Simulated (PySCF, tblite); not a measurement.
# C₂H₄F₂: bond homolysis, EPR parameters, part 2 of 4

tblite 0.8.0 and PySCF 2.14.0. Atoms count from 0. Earlier steps stand in the parts before.

## (14) Relaxing the molecule at PBE0-D3(BJ)/def2-SVP

This step treats C2H4F radical, labelled `C[CH]F` (the label fixes atoms and charge, not where charge and spin sit).

What the job is given:

```
{"job": {"xc": "PBE0", "basis": "def2-SVP", "d3": "d3bj", "grid": 1, "kind": "geom"}, "charge": 0, "multiplicity": 2}
C     -0.760423    -0.210831     0.115960
C      0.615717     0.306754     0.081842
F      0.835473     1.436831    -0.622155
H     -1.192678    -0.195404    -0.884543
H     -0.759775    -1.227547     0.499737
H     -1.413753     0.395338     0.758664
H      1.355434     0.138256     0.843927
```

Output:

```text
step   0  E = -178.06905828  max force = 0.015525
step   1  E = -178.06847776  max force = 0.009119
step   2  E = -178.06878970  max force = 0.012128
step   3  E = -178.06982053  max force = 0.002941
step   4  E = -178.06990076  max force = 0.001274
step   5  E = -178.06992913  max force = 0.000890
step   6  E = -178.06993547  max force = 0.000223
optimisation converged
```

Wall time 11 s (1 thread of Arm Neoverse V1, shared host).

Step by step: (the energy doesn't fall at every step)

```csv
step,energy from step 0 (eV),largest force component (eV/Å)
0,0.0000,0.7983
1,0.0158,0.4689
2,0.0073,0.6236
3,-0.0207,0.1512
4,-0.0229,0.0655
5,-0.0237,0.0458
6,-0.0239,0.0115
```

Close pairs (by a distance rule), those that changed most:

```csv
bond,before (Å),after (Å),change (Å)
C1–H6,1.075,1.095,+0.020
C1–F2,1.349,1.337,-0.013
C0–H3,1.090,1.103,+0.013
C0–H4,1.087,1.099,+0.013
C0–H5,1.099,1.109,+0.010
C0–C1,1.471,1.475,+0.004
```

The end geometry stands in the next job.

```
                         at the end point                 value
  point group (found at 0.08 Å tolerance)                    C1
rotational constants (GHz, main isotopes)  47.544, 9.545, 8.411
                        dipole moment (D)                  1.51
                                     ⟨S²⟩                 0.754
```

## (15) Harmonic vibrations (C2H4F radical): PBE0-D3(BJ)/def2-SVP

What the job is given:

```
{"job": {"xc": "PBE0", "basis": "def2-SVP", "d3": "d3bj", "grid": 2, "kind": "hessian"}, "charge": 0, "multiplicity": 2}
C     -0.727949    -0.246527     0.070305
C      0.613023     0.367554     0.078298
F      0.684266     1.621263    -0.379799
H     -1.174873    -0.206962    -0.936916
H     -0.666843    -1.298698     0.382690
H     -1.429730     0.270238     0.755562
H      1.381069     0.135945     0.823989
```

Output:

```text
coarse grid: 5744 points
cycle   1  E = -178.0104462426  dE =  1.392e-01  |g| = 3.047e-01  |ddm| = 1.792e+00
cycle   2  E = -177.9904826419  dE =  1.996e-02  |g| = 4.054e-01  |ddm| = 5.277e-01
cycle   3  E = -178.0456416322  dE = -5.516e-02  |g| = 4.219e-02  |ddm| = 3.090e-01
cycle   4  E = -178.0462823749  dE = -6.407e-04  |g| = 1.753e-02  |ddm| = 4.462e-02
cycle   5  E = -178.0464550751  dE = -1.727e-04  |g| = 3.660e-03  |ddm| = 1.873e-02
cycle   6  E = -178.0464653097  dE = -1.023e-05  |g| = 9.761e-04  |ddm| = 5.049e-03
cycle   7  E = -178.0464662106  dE = -9.009e-07  |g| = 4.848e-04  |ddm| = 2.000e-03
final grid: 55512 points
cycle   8  E = -178.0699058717  dE = -1.130e-05  |g| = 3.612e-03  |ddm| = 8.344e-03
cycle   9  E = -178.0699034088  dE =  2.463e-06  |g| = 4.492e-03  |ddm| = 6.777e-03
cycle  10  E = -178.0699124432  dE = -9.034e-06  |g| = 5.480e-04  |ddm| = 3.528e-03
cycle  11  E = -178.0699125479  dE = -1.047e-07  |g| = 6.084e-05  |ddm| = 4.745e-04
cycle  12  E = -178.0699125500  dE = -2.098e-09  |g| = 2.644e-05  |ddm| = 9.381e-05
cycle  13  E = -178.0699125504  dE = -4.601e-10  |g| = 9.588e-06  |ddm| = 4.033e-05
cycle  14  E = -178.0699125505  dE = -8.578e-11  |g| = 2.111e-06  |ddm| = 1.982e-05
converged SCF energy = -178.0699125505

mode    cm-1
  1     186.9
  2     406.5
  3     533.0
  4     930.2
  5    1000.7
  6    1139.1
  7    1236.1
  8    1354.9
  9    1423.2
 10    1432.5
 11    1458.3
 12    3000.5
 13    3097.9
 14    3166.1
 15    3202.4
ZPE 140.968  H(298)-E 154.125  G(298)-E 73.059 kJ/mol  S 271.90 J/(mol K)
```

Wall time 45 s (1 thread of Arm Neoverse V1, shared host); peak memory 0.99 GiB.

Zero-point energy 140.97 kJ/mol (xTB gave 136.09).

## (16) Single point (C2H4F radical): M06-2X/def2-TZVP

Geometry: PBE0-D3(BJ)/def2-SVP.

The job, as its differences from that of step 15:

```diff
@@ -1,2 +1,2 @@
-{"job": {"xc": "PBE0", "basis": "def2-SVP", "d3": "d3bj", "grid": 2, "kind": "hessian"}, "charge": 0, "multiplicity": 2}
+{"job": {"kind": "sp", "xc": "M06-2X", "basis": "def2-TZVP", "grid": 3}, "charge": 0, "multiplicity": 2}
 C     -0.727949    -0.246527     0.070305
```

Output:

```text
coarse grid: 25552 points
cycle   1  E = -178.3534587361  dE =  2.290e-01  |g| = 2.943e-01  |ddm| = 1.325e+00
cycle   2  E = -178.3567304985  dE = -3.272e-03  |g| = 3.276e-01  |ddm| = 3.310e-01
cycle   3  E = -178.3884223005  dE = -3.169e-02  |g| = 3.527e-02  |ddm| = 1.574e-01
cycle   4  E = -178.3890225622  dE = -6.003e-04  |g| = 1.509e-02  |ddm| = 3.022e-02
cycle   5  E = -178.3891837992  dE = -1.612e-04  |g| = 5.689e-03  |ddm| = 1.808e-02
cycle   6  E = -178.3892125453  dE = -2.875e-05  |g| = 1.510e-03  |ddm| = 6.896e-03
cycle   7  E = -178.3892158936  dE = -3.348e-06  |g| = 3.727e-04  |ddm| = 3.183e-03
final grid: 81736 points
cycle   8  E = -178.3895512645  dE = -5.927e-06  |g| = 1.121e-03  |ddm| = 5.611e-03
cycle   9  E = -178.3895514823  dE = -2.178e-07  |g| = 1.058e-03  |ddm| = 1.237e-03
cycle  10  E = -178.3895518139  dE = -3.316e-07  |g| = 1.671e-04  |ddm| = 5.655e-04
cycle  11  E = -178.3895518324  dE = -1.852e-08  |g| = 9.134e-05  |ddm| = 2.276e-04
cycle  12  E = -178.3895518379  dE = -5.423e-09  |g| = 2.119e-05  |ddm| = 8.381e-05
converged SCF energy = -178.3895518379
```

It took 9.7 s on 1 thread of Arm Neoverse V1, shared host; peak memory 0.54 GiB.

## (17) Relaxing the molecule with GFN2-xTB

This step treats C2H3F2 radical, labelled `[CH2]C(F)F` (the label fixes atoms and charge, not where charge and spin sit).

What the job is given:

```
{"job": {"kind": "relax", "xc": "GFN2-xTB", "basis": "xTB"}, "charge": 0, "multiplicity": 2}
C     -0.721000    -0.233400     0.100300
C      0.681700     0.212400    -0.060300
F      1.361800    -0.623800    -0.892800
F      0.748600     1.472200    -0.565300
H     -0.792700    -1.250800     0.522300
H     -1.285600     0.453100     0.769600
H      1.249100     0.206100     0.906700
```

Output:

```text
step      E/eV     max force
  0    -412.86716    2.532
  1    -412.96486    1.428
  2    -413.03090    0.762
  3    -413.06643    0.555
  4    -413.09181    0.515
  5    -413.10168    0.533
  6    -413.11454    0.417
  7    -413.12655    0.363
  8    -413.13933    0.329
  9    -413.14910    0.346
 10    -413.15567    0.229
 11    -413.15920    0.157
 12    -413.16099    0.113
 13    -413.16172    0.060
 14    -413.16192    0.028
 15    -413.16199    0.024
 16    -413.16205    0.019
 17    -413.16209    0.015
 18    -413.16210    0.013
 19    -413.16211    0.010
 20    -413.16212    0.007
```

Step by step:

```csv
step,energy from step 0 (eV),largest force (eV/Å)
0,0.0000,2.5322
1,-0.0977,1.4278
2,-0.1637,0.7617
3,-0.1993,0.5551
4,-0.2246,0.5153
5,-0.2345,0.5329
6,-0.2474,0.4166
7,-0.2594,0.3631
8,-0.2722,0.3287
9,-0.2819,0.3460
10,-0.2885,0.2289
11,-0.2920,0.1565
12,-0.2938,0.1129
13,-0.2946,0.0605
14,-0.2948,0.0275
15,-0.2948,0.0244
16,-0.2949,0.0190
17,-0.2949,0.0150
18,-0.2949,0.0126
19,-0.2949,0.0102
20,-0.2950,0.0070
```

Close pairs (by a distance rule), those that changed most:

```csv
bond,before (Å),after (Å),change (Å)
C0–H5,1.113,1.070,-0.042
C0–H4,1.104,1.070,-0.034
C0–C1,1.481,1.466,-0.014
C1–H6,1.121,1.114,-0.007
C1–F3,1.359,1.360,+0.002
C1–F2,1.362,1.361,-0.001
```

The end geometry stands in the next job.

## (18) Harmonic vibrations with GFN2-xTB

What the job is given:

```
{"job": {"kind": "ir", "xc": "GFN2-xTB", "basis": "xTB"}, "charge": 0, "multiplicity": 2}
C     -0.637276    -0.242990     0.373618
C      0.709232     0.204577     0.004802
F      1.302978    -0.629079    -0.892487
F      0.705181     1.441629    -0.561253
H     -0.862425    -1.289246     0.362176
H     -1.381676     0.484792     0.621943
H      1.405941     0.266062     0.871799
```

Output:

```text
mode    cm-1     km/mol
  1      25.2      0.30
  2     365.2      0.03
  3     394.9     32.98
  4     451.7      9.46
  5     592.6     49.97
  6     858.9     41.67
  7     942.6     74.46
  8    1057.2    166.71
  9    1138.7     61.83
 10    1225.0     26.56
 11    1235.6      6.48
 12    1332.3     14.15
 13    2717.2     20.77
 14    3159.0      0.12
 15    3221.1      0.85
ZPE 111.954  H(298)-E 127.575  G(298)-E 37.914 kJ/mol  S 300.72 J/(mol K)
```

The strongest bands and the atoms that carry them (share of the mass-weighted mode):

```
cm⁻¹  km/mol                               atoms
 395    33.0           H4 30 %, H5 29 %, C1 11 %
 593    50.0  C0 31 %, C1 26 %, F2 16 %, F3 15 %
 859    41.7  H4 25 %, H5 24 %, C0 16 %, F3 12 %
 943    74.5  C1 40 %, C0 19 %, F2 17 %, F3 16 %
1057   166.7                             C1 52 %
1139    61.8           C1 39 %, H6 24 %, C0 17 %
1225    26.6                    H6 66 %, C1 29 %
2717    20.8                             H6 94 %
```

## (19) Optimising the geometry at PBE0-D3(BJ)/def2-SVP

This step treats C₂H₃F₂ radical, labelled `[CH2]C(F)F` (the label fixes atoms and charge, not where charge and spin sit).

The job, as its differences from that of step 18:

```diff
@@ -1,2 +1,2 @@
-{"job": {"kind": "ir", "xc": "GFN2-xTB", "basis": "xTB"}, "charge": 0, "multiplicity": 2}
+{"job": {"xc": "PBE0", "basis": "def2-SVP", "d3": "d3bj", "grid": 1, "kind": "geom"}, "charge": 0, "multiplicity": 2}
 C     -0.637276    -0.242990     0.373618
```

Output:

```text
step   0  E = -277.13953430  max force = 0.019971
step   1  E = -277.14069302  max force = 0.006452
step   2  E = -277.14081746  max force = 0.002249
step   3  E = -277.14084693  max force = 0.000855
step   4  E = -277.14085381  max force = 0.000397
optimisation converged
```

Run time: 10 s. Hardware: 1 thread of Arm Neoverse V1, shared host.

Along the way:

```csv
step,energy from step 0 (eV),largest force component (eV/Å)
0,0.0000,1.0270
1,-0.0315,0.3318
2,-0.0349,0.1156
3,-0.0357,0.0440
4,-0.0359,0.0204
```

Close pairs (by a distance rule), those that changed most:

| bond | before (Å) | after (Å) | change (Å) |
| --- | --- | --- | --- |
| C0–H4 | 1.070 | 1.091 | +0.021 |
| C0–H5 | 1.070 | 1.091 | +0.020 |
| C0–C1 | 1.466 | 1.479 | +0.013 |
| C1–F3 | 1.360 | 1.353 | -0.008 |
| C1–F2 | 1.361 | 1.357 | -0.004 |
| C1–H6 | 1.114 | 1.110 | -0.004 |

The next job starts from the end point, and lists it.

```
                         at the end point                value
  point group (found at 0.08 Å tolerance)                   C1
rotational constants (GHz, main isotopes)  9.814, 9.746, 5.335
                        dipole moment (D)                 2.11
                                     ⟨S²⟩                0.754
```

## (20) Harmonic vibrations (C₂H₃F₂ radical, [CH2]C(F)F): PBE0-D3(BJ)/def2-SVP

What the job is given:

```
{"job": {"xc": "PBE0", "basis": "def2-SVP", "d3": "d3bj", "grid": 2, "kind": "hessian"}, "charge": 0, "multiplicity": 2}
C     -0.664922    -0.239470     0.203469
C      0.739708     0.203775     0.071205
F      1.350263    -0.440901    -0.954734
F      0.802157     1.534150    -0.166326
H     -0.891758    -1.306340     0.172154
H     -1.437281     0.481848     0.473298
H      1.340078     0.000902     0.982573
```

Output:

```text
coarse grid: 6208 points
cycle   1  E = -277.0238598436  dE =  3.639e-01  |g| = 4.727e-01  |ddm| = 1.814e+00
cycle   2  E = -276.9593509129  dE =  6.451e-02  |g| = 6.635e-01  |ddm| = 7.805e-01
cycle   3  E = -277.1027287775  dE = -1.434e-01  |g| = 2.764e-02  |ddm| = 4.586e-01
cycle   4  E = -277.1030555726  dE = -3.268e-04  |g| = 1.434e-02  |ddm| = 3.719e-02
cycle   5  E = -277.1031705533  dE = -1.150e-04  |g| = 3.517e-03  |ddm| = 1.606e-02
cycle   6  E = -277.1031798676  dE = -9.314e-06  |g| = 1.366e-03  |ddm| = 5.032e-03
final grid: 61744 points
cycle   7  E = -277.1408423561  dE = -1.711e-05  |g| = 4.190e-03  |ddm| = 9.080e-03
cycle   8  E = -277.1408377348  dE =  4.621e-06  |g| = 5.723e-03  |ddm| = 6.964e-03
cycle   9  E = -277.1408493744  dE = -1.164e-05  |g| = 3.251e-04  |ddm| = 3.855e-03
cycle  10  E = -277.1408494280  dE = -5.357e-08  |g| = 1.131e-04  |ddm| = 3.960e-04
cycle  11  E = -277.1408494379  dE = -9.958e-09  |g| = 4.247e-05  |ddm| = 1.575e-04
cycle  12  E = -277.1408494391  dE = -1.171e-09  |g| = 2.966e-05  |ddm| = 6.803e-05
cycle  13  E = -277.1408494395  dE = -3.612e-10  |g| = 4.262e-06  |ddm| = 2.841e-05
cycle  14  E = -277.1408494395  dE = -7.901e-12  |g| = 1.931e-06  |ddm| = 6.157e-06
converged SCF energy = -277.1408494395

mode    cm-1
  1      42.0
  2     388.7
  3     435.3
  4     508.4
  5     652.9
  6     909.0
  7    1008.5
  8    1179.0
  9    1195.7
 10    1367.2
 11    1394.8
 12    1440.0
 13    3016.0
 14    3191.8
 15    3324.6
ZPE 119.950  H(298)-E 134.973  G(298)-E 46.678 kJ/mol  S 296.14 J/(mol K)
```

Run time: 66 s. Hardware: 1 thread of Arm Neoverse V1, shared host; peak memory 1.2 GiB.

Zero-point energy 119.95 kJ/mol (xTB gave 111.95).

## (21) Single point (C2H3F2 radical, [CH2]C(F)F): M06-2X/def2-TZVP

Geometry: PBE0-D3(BJ)/def2-SVP.

The job, as its differences from that of step 20:

```diff
@@ -1,2 +1,2 @@
-{"job": {"xc": "PBE0", "basis": "def2-SVP", "d3": "d3bj", "grid": 2, "kind": "hessian"}, "charge": 0, "multiplicity": 2}
+{"job": {"kind": "sp", "xc": "M06-2X", "basis": "def2-TZVP", "grid": 3}, "charge": 0, "multiplicity": 2}
 C     -0.664922    -0.239470     0.203469
```

Output:

```text
coarse grid: 28376 points
cycle   1  E = -277.5622491500  dE =  4.605e-01  |g| = 4.714e-01  |ddm| = 1.329e+00
cycle   2  E = -277.5515728487  dE =  1.068e-02  |g| = 5.640e-01  |ddm| = 4.939e-01
cycle   3  E = -277.6446774671  dE = -9.310e-02  |g| = 3.086e-02  |ddm| = 2.321e-01
cycle   4  E = -277.6451988878  dE = -5.214e-04  |g| = 1.502e-02  |ddm| = 3.236e-02
cycle   5  E = -277.6453347730  dE = -1.359e-04  |g| = 4.680e-03  |ddm| = 1.531e-02
cycle   6  E = -277.6453560893  dE = -2.132e-05  |g| = 1.598e-03  |ddm| = 6.181e-03
cycle   7  E = -277.6453589316  dE = -2.842e-06  |g| = 8.602e-04  |ddm| = 2.733e-03
final grid: 86184 points
cycle   8  E = -277.6458306890  dE = -9.345e-06  |g| = 1.496e-03  |ddm| = 6.274e-03
cycle   9  E = -277.6458309626  dE = -2.736e-07  |g| = 1.456e-03  |ddm| = 1.404e-03
cycle  10  E = -277.6458315391  dE = -5.765e-07  |g| = 1.936e-04  |ddm| = 7.208e-04
cycle  11  E = -277.6458315661  dE = -2.699e-08  |g| = 9.664e-05  |ddm| = 2.417e-04
cycle  12  E = -277.6458315720  dE = -5.826e-09  |g| = 2.294e-05  |ddm| = 8.406e-05
converged SCF energy = -277.6458315720
```

Run time: 15 s. Hardware: 1 thread of Arm Neoverse V1, shared host; peak memory 0.64 GiB.

## (22) Bond homolysis: M06-2X/def2-TZVP

This step combines the energies above: geometries from PBE0-D3(BJ)/def2-SVP, zero-point and thermal terms from PBE0-D3(BJ)/def2-SVP.

What the job is given:

```
{"job": {"kind": "bd", "cap": 8, "geom": {"xc": "PBE0", "basis": "def2-SVP", "d3": "d3bj", "grid": 1}, "hess": 1, "level": {"xc": "M06-2X", "basis": "def2-TZVP", "grid": 3}}, "charge": 0, "multiplicity": 1}
C     -0.737259    -0.227324     0.105600
C      0.692436     0.203778    -0.037244
F      1.344306    -0.616176    -0.895996
F      0.751119     1.457537    -0.544682
H     -1.217654    -0.208524    -0.883162
H     -0.789441    -1.246998     0.510975
H     -1.274593     0.454834     0.778351
H      1.248720     0.200286     0.917749
```

Output (the driver's rows laid out field by field):

```text
homolysis bond by bond, M06-2X/def2-TZVP // PBE0-D3(BJ)/def2-SVP

row 1
  atoms                   1 7
  elements                C H
  length                  1.1052
  fragments               formula C2H3F2, charge 0, multiplicity 2, smiles C[C](F)F, kept yes, pieces 1, point_group Cs, largest_spin C 0.842; formula H, charge 0, multiplicity 2, smiles [H], kept yes, pieces 1
  electronic              443.62
  zero_kelvin             408.24
  enthalpy                414.68
  free_energy             378.3

row 2
  atoms                   0 1
  elements                C C
  length                  1.5001
  fragments               formula CH3, charge 0, multiplicity 2, smiles [CH3], kept yes, pieces 1, point_group D3h, largest_spin C 1.11; formula CHF2, charge 0, multiplicity 2, smiles F[CH]F, kept yes, pieces 1, point_group Cs, largest_spin C 0.868
  electronic              428.82
  zero_kelvin             397.65
  enthalpy                405.22
  free_energy             354.31

row 3
  atoms                   1 2
  elements                C F
  length                  1.3545
  fragments               formula C2H4F, charge 0, multiplicity 2, smiles C[CH]F, kept yes, pieces 1, point_group C1, largest_spin C 0.927; formula F, charge 0, multiplicity 2, smiles [F], kept yes, pieces 1
  electronic              521.51
  zero_kelvin             502.36
  enthalpy                508.1
  free_energy             462.8

row 4
  atoms                   0 4
  elements                C H
  length                  1.0994
  fragments               formula C2H3F2, charge 0, multiplicity 2, smiles [CH2]C(F)F, kept yes, pieces 1, point_group C1, largest_spin C 1.046; formula H, charge 0, multiplicity 2, smiles [H], kept yes, pieces 1
  electronic              467.18
  zero_kelvin             427.01
  enthalpy                434.61
  free_energy             395.73
```

Wall time 6.1 min (1 thread of Arm Neoverse V1, shared host); peak memory 0.64 GiB.

Some single points behind these values are not shown above.

Dissociation energies (kJ/mol, gas phase, 298 K for the thermal columns):

| bond | fragments | electronic | enthalpy | free energy |
| --- | --- | --- | --- | --- |
| C1–H7 | C[C](F)F + [H] | 443.6 | 414.7 | 378.3 |
| C0–C1 | [CH3] + F[CH]F | 428.8 | 405.2 | 354.3 |
| C1–F2 | C[CH]F + [F] | 521.5 | 508.1 | 462.8 |
| C0–H4 | [CH2]C(F)F + [H] | 467.2 | 434.6 | 395.7 |

## (23) EPR parameters (CHF2 radical): UKS B3LYP, pcH-1 on C F H

What the job is given:

```
{"job": {"kind": "epr", "basis": "pcH-1"}, "charge": 0, "multiplicity": 2}
C      1.048182     0.233468    -0.386488
F      0.237531     1.270447    -0.333422
F      0.655590    -0.736535     0.413097
H      2.115614     0.487582    -0.298977
```

Level: UKS B3LYP, pcH-1 on C F H, non-relativistic, mean-field spin-orbit, GIAO.

Output:

```text
UKS, coarse grid
  cycle   1  E = -238.26849212  |g| = 4.38e-01
  cycle   2  E = -238.18475623  |g| = 7.01e-01
  cycle   3  E = -238.32779442  |g| = 2.95e-02
  cycle   4  E = -238.32808623  |g| = 7.32e-03
  cycle   5  E = -238.32811351  |g| = 2.79e-03
  cycle   6  E = -238.32811769  |g| = 7.23e-04
UKS, final grid
  cycle   1  E = -238.32812892  |g| = 6.31e-04
  cycle   2  E = -238.32812884  |g| = 9.07e-04
  cycle   3  E = -238.32812910  |g| = 1.07e-04
  cycle   4  E = -238.32812911  |g| = 4.28e-05
  cycle   5  E = -238.32812911  |g| = 2.15e-05
internal stability: stable
E = -238.32812911 Eh   <S^2> = 0.7519 (exact 0.7500)
g shifts (ppm)      1          2          3
  rmc          -249       -249       -249
  gc              6         36         42
  oz_so        -145       2823       2840
  total        -387       2610       2633
hyperfine (MHz)  atom isotope    a_iso     a_fc   dipolar eigenvalues
    0   13C     405.89     405.89    -78.87    -78.45    157.32
    1   19F     218.64     218.64   -255.37   -232.93    488.30
    2   19F     218.43     218.43   -255.48   -233.09    488.56
    3    1H      66.12      66.12    -29.96     -7.71     37.67
```

Wall time 6.4 s (1 thread of Arm Neoverse V1, shared host).

Principal g values 2.00193, 2.00493, 2.00495; g(iso) = 2.00394, against 2.00232 for a free electron.

Hyperfine couplings; where a row names several nuclei, a(iso) is their mean (it holds for fast rotation or exchange) and the dipolar term the largest among them:

| nuclei | isotope | a(iso) (MHz) | a(iso) (G, at g = 2.0023) | largest dipolar term (MHz) |
| --- | --- | --- | --- | --- |
| C0 | 13C | 405.9 | 144.8 | 157.3 |
| F1, F2 | 19F | 218.5 | 78.0 | 488.6 |
| H3 | 1H | 66.1 | 23.6 | 37.7 |

Mulliken spin populations:

```
atom  value (e)
  C0       0.85
  F1       0.07
  F2       0.07
  H3       0.01
```

In first order the couplings over 0.8 MHz of 19F, 1H give 6 distinct lines over 179.6 G, if the averaged nuclei exchange fast.

## (24) Spectra of the species

What the job is given:

```
{"job": {"kind": "bd", "cap": 8, "geom": {"xc": "PBE0", "basis": "def2-SVP", "d3": "d3bj", "grid": 1}, "hess": 1, "level": {"xc": "M06-2X", "basis": "def2-TZVP", "grid": 3}, "spectra": true}, "charge": 0, "multiplicity": 1}
C     -0.737259    -0.227324     0.105600
C      0.692436     0.203778    -0.037244
F      1.344306    -0.616176    -0.895996
F      0.751119     1.457537    -0.544682
H     -1.217654    -0.208524    -0.883162
H     -0.789441    -1.246998     0.510975
H     -1.274593     0.454834     0.778351
H      1.248720     0.200286     0.917749
```

Output:

```text
epr F[CH]F +0: UKS B3LYP, pcH-1 on C F H, non-relativistic, mean-field spin-orbit, GIAO
```

Wall time 6.5 s (1 thread of Arm Neoverse V1, shared host).

This step only lists the spectra that were run on the species above.

## (25) Single point (C2H4F2): PBE-D3(BJ)/def2-TZVPD

Geometry: PBE0-D3(BJ)/def2-SVP.

What the job is given:

```
{"job": {"kind": "sp", "xc": "PBE", "basis": "def2-TZVPD", "d3": "d3bj", "grid": 2}, "charge": 0, "multiplicity": 1}
C     -0.737259    -0.227324     0.105600
C      0.692436     0.203778    -0.037244
F      1.344306    -0.616176    -0.895996
F      0.751119     1.457537    -0.544682
H     -1.217654    -0.208524    -0.883162
H     -0.789441    -1.246998     0.510975
H     -1.274593     0.454834     0.778351
H      1.248720     0.200286     0.917749
```

Output:

```text
coarse grid: 6824 points
cycle   1  E = -278.0518643783  dE =  3.333e-01  |g| = 7.114e-01  |ddm| = 2.291e+00
cycle   2  E = -277.8679705407  dE =  1.839e-01  |g| = 1.304e+00  |ddm| = 1.066e+00
cycle   3  E = -278.1332386480  dE = -2.653e-01  |g| = 1.243e-01  |ddm| = 6.167e-01
cycle   4  E = -278.1359671164  dE = -2.728e-03  |g| = 4.863e-02  |ddm| = 1.044e-01
cycle   5  E = -278.1364755218  dE = -5.084e-04  |g| = 5.455e-03  |ddm| = 3.346e-02
cycle   6  E = -278.1364809823  dE = -5.460e-06  |g| = 1.473e-03  |ddm| = 6.061e-03
final grid: 67112 points
cycle   7  E = -278.1388300512  dE = -8.175e-05  |g| = 1.060e-02  |ddm| = 1.888e-01
cycle   8  E = -278.1387860563  dE =  4.399e-05  |g| = 1.877e-02  |ddm| = 1.577e-02
cycle   9  E = -278.1388516588  dE = -6.560e-05  |g| = 1.906e-03  |ddm| = 9.708e-03
cycle  10  E = -278.1388521940  dE = -5.352e-07  |g| = 5.352e-04  |ddm| = 1.381e-03
cycle  11  E = -278.1388522504  dE = -5.637e-08  |g| = 6.639e-05  |ddm| = 3.456e-04
cycle  12  E = -278.1388522508  dE = -4.123e-10  |g| = 5.188e-05  |ddm| = 7.375e-05
converged SCF energy = -278.1388522508
```

Wall time 9.6 s (1 thread of Arm Neoverse V1, shared host); peak memory 0.58 GiB.

[end of part 2 of 4]
